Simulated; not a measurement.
# RbCaBr3: a trial structure relaxed, part 3 of 3

Where does RbCaBr3 go from the start given, tetragonal perovskite type (P4mm, No. 99)?

DFT PBE, scalar-relativistic, plane waves, PAW. The steps go on from the part before.

### Step 4. The relaxation

input.yaml reads:

```yaml
crystal:
  lattice:
    - [5.1288248446, 0.0, 0.0]
    - [0.0, 5.1288248446, 0.0]
    - [0.0, 0.0, 8.5739671145]
  atoms:
    - { symbol: Rb, position: [0.5, 0.5, 0.5995207324] }
    - { symbol: Ca, position: [0.0, 0.0, 0.1906148319] }
    - { symbol: Br, position: [0.5, 0.5, 0.979923807] }
    - { symbol: Br, position: [0.0, 0.5, 0.3449703143] }
    - { symbol: Br, position: [0.5, 0.0, 0.3449703143] }
basis:
  ecutwfc: 420
kpoints:
  mp_grid: { grid: [6, 6, 4] }
hamiltonian:
  xc: pbe
scf:
  occupations: { method: gaussian, width: 0.02 }
output:
  forces: true
  stress: true
  eigenvalues: true
  write_density: true
  write_potential: true
  elf: true
  volumetric_format: npy
relax:
  adjacent_minimum: "off"
  f_tol: 0.01
  max_steps: 80
  cell: { stress_tol: 0.05 }
```

Run with:

```console
dft run input.yaml --threads 1 --pin off --max-ram 2560MiB --backend cpu --events-out ev --progress --plain --runs-dir out
```

The log of the run, shortened:

```text
Warning: RAYON_NUM_THREADS=1 ignored (pool sized by the plan → 1); use --threads N
[...]
Pseudopotentials: kind: paw
Pseudopotential: Rb, paw, valence charge 9, recommended cutoff 420 eV (normal), Rb.paw
Pseudopotential: Ca, paw, valence charge 10, recommended cutoff 420 eV (normal), Ca.paw
Pseudopotential: Br, paw, valence charge 7, recommended cutoff 420 eV (normal), Br.paw
Functional definition: PBE
[...]
Crystal: 5 atoms, lattice volume = 225.537 Å³
Basis set: ecut = 420 eV, 4397 PW (Γ), exchange–correlation on 72×72×120 points (8 copies of the dense FFT grid, shifted against one another)
[...]
WARN: The input density's exchange-correlation potential varies sharply where the density is thin. Do not read a vacuum level from v_tot or v_xc, or from such a field of the output density. On a cell that repeats whose density bears no net charge and no dipole along the vacuum's axis use [...]
  F+E_penalty+E_count = -13442.08829296 eV   max|allowed force component| = 5.933e-3 eV/Å   (the final SCF, on the basis selected at the relaxed cell)
  cell:  # Å, volume = 226.1100 Å³
    - [5.135015205723106, 0.0, -6.491013240774107e-34]
    - [0.0, 5.135015205723106, 0.0]
    - [-1.0851166836936839e-33, 0.0, 8.575044416457091]
  atoms:
    - { symbol: Rb, position: [0.5, 0.5, 0.5989202393581761] }
    - { symbol: Ca, position: [-9.857162716990348e-35, 0.0, 0.19128533624858524] }
    - { symbol: Br, position: [0.5, 0.5, 0.9799130382289244] }
    - { symbol: Br, position: [-2.3469435040453205e-35, 0.5, 0.34494069303215724] }
    - { symbol: Br, position: [0.5, 0.0, 0.34494069303215724] }
```

Run time: 60 s. Hardware: 1 thread of Arm Neoverse V1, shared host; peak memory 0.46 GiB.

The steps of the relaxation:

```csv
step,energy from step 1 (eV/cell),largest force component (eV/Å),pressure (GPa),volume (Å³)
1,0.0000,0.0208,0.05,225.54
2,-0.0003,0.0059,0.04,226.11
3,-0.0003,0.0059,0.04,226.11
```

Step 1 is the start. Step 3 repeats the geometry before it on a plane-wave basis chosen anew for that cell, so its energy need not be comparable with the rows above.

|  | before | after | change |
| --- | --- | --- | --- |
| a (Å) | 5.129 | 5.135 | +0.1 % |
| b (Å) | 5.129 | 5.135 | +0.1 % |
| c (Å) | 8.574 | 8.575 | 0.0 % |
| volume (Å³/atom) | 45.11 | 45.22 | +0.3 % |
| shortest distance (Å) | 2.886 | 2.886 | 0.0 % |
| space group (0.01 Å) | P4mm | P4mm | same |

The run keeps the 8 symmetry operations of the start, so it could not have lowered the symmetry.

Density in a lattice plane of the grid's cell (edges 5.14 and 8.58 Å, at 0.500 of the third edge), which holds Rb and Br.

Ten even steps from ' ' (0.00 e/Å³) to '@' (2.09 e/Å³):
```
        ..====..====..      
        ..::==++==::..      
          ....::....        
                            
                            
          ..--==--..        
        ..++@@@@@@++..      
        ..##@@==@@##..      
        ..++@@@@@@++..      
..        ..==++==..        
----..                  ..--
==++==..              ..==++
  --++::              ::++--
--++==..              ..==++
==--::                  ::--
....                      ..
                            
          ..::::::..        
        ..--++++++--..      
        ::==--..--==::      
```
Columns run along the first of these edges and rows up along the second, over one cell in 14 and 20 even steps from the bottom left corner. Atoms in the plane (fractional): Rb at (0.50, 0.60), Br at (0.50, 0.98), Br at (1.00, 0.34).

ELF in the same plane.

Ten even steps from '0' (0.00) to '9' (0.89):
```
00479930399740
00368998998630
00257899987520
00011222221100
00000122210000
00014899984100
00038986898300
10028950598200
53006986896003
88511799971158
99951145411599
37994000004997
01996100016991
15996100016995
99972000002799
88620001000268
43101367631013
00016899986100
00168997998610
00379910199730
```
Columns run along the first of these edges and rows up along the second, over one cell in 14 and 20 even steps from the bottom left corner. Atoms in the plane (fractional): Rb at (0.50, 0.60), Br at (0.50, 0.98), Br at (1.00, 0.34).

Both are smooth fields of the valence electrons: close to the nuclei they are not physical.

Maxima of ELF outside the ion cores: 0.90 in the shell around Br, 0.9 Å from Br.

### Step 5. Results

The summary covers parts 1 to 3. Changes of volume or cell count from the first structure of part 1.

Formation energies count from the elements, computed with the same settings in runs not shown here.

| quantity | value |
| --- | --- |
| cell | a = 5.135 Å, b = 5.135 Å, c = 8.575 Å, α = 90.00°, β = 90.00°, γ = 90.00° |
| space group | P4mm (No. 99) |
| volume | 45.22 Å³/atom |
| gap on the mesh | 2.81 eV |
| formation energy from the elements | -1.667 eV/atom |

The space group stayed P4mm, and from the first guess the volume went from 31.69 to 45.22 Å³/atom. With -1.67 eV/atom it lies under the elements, which doesn't yet make it stable against other compounds of them.

These are semilocal Kohn-Sham gaps, which aren't the measured quantity. Such gaps usually fall short of the measured ones.
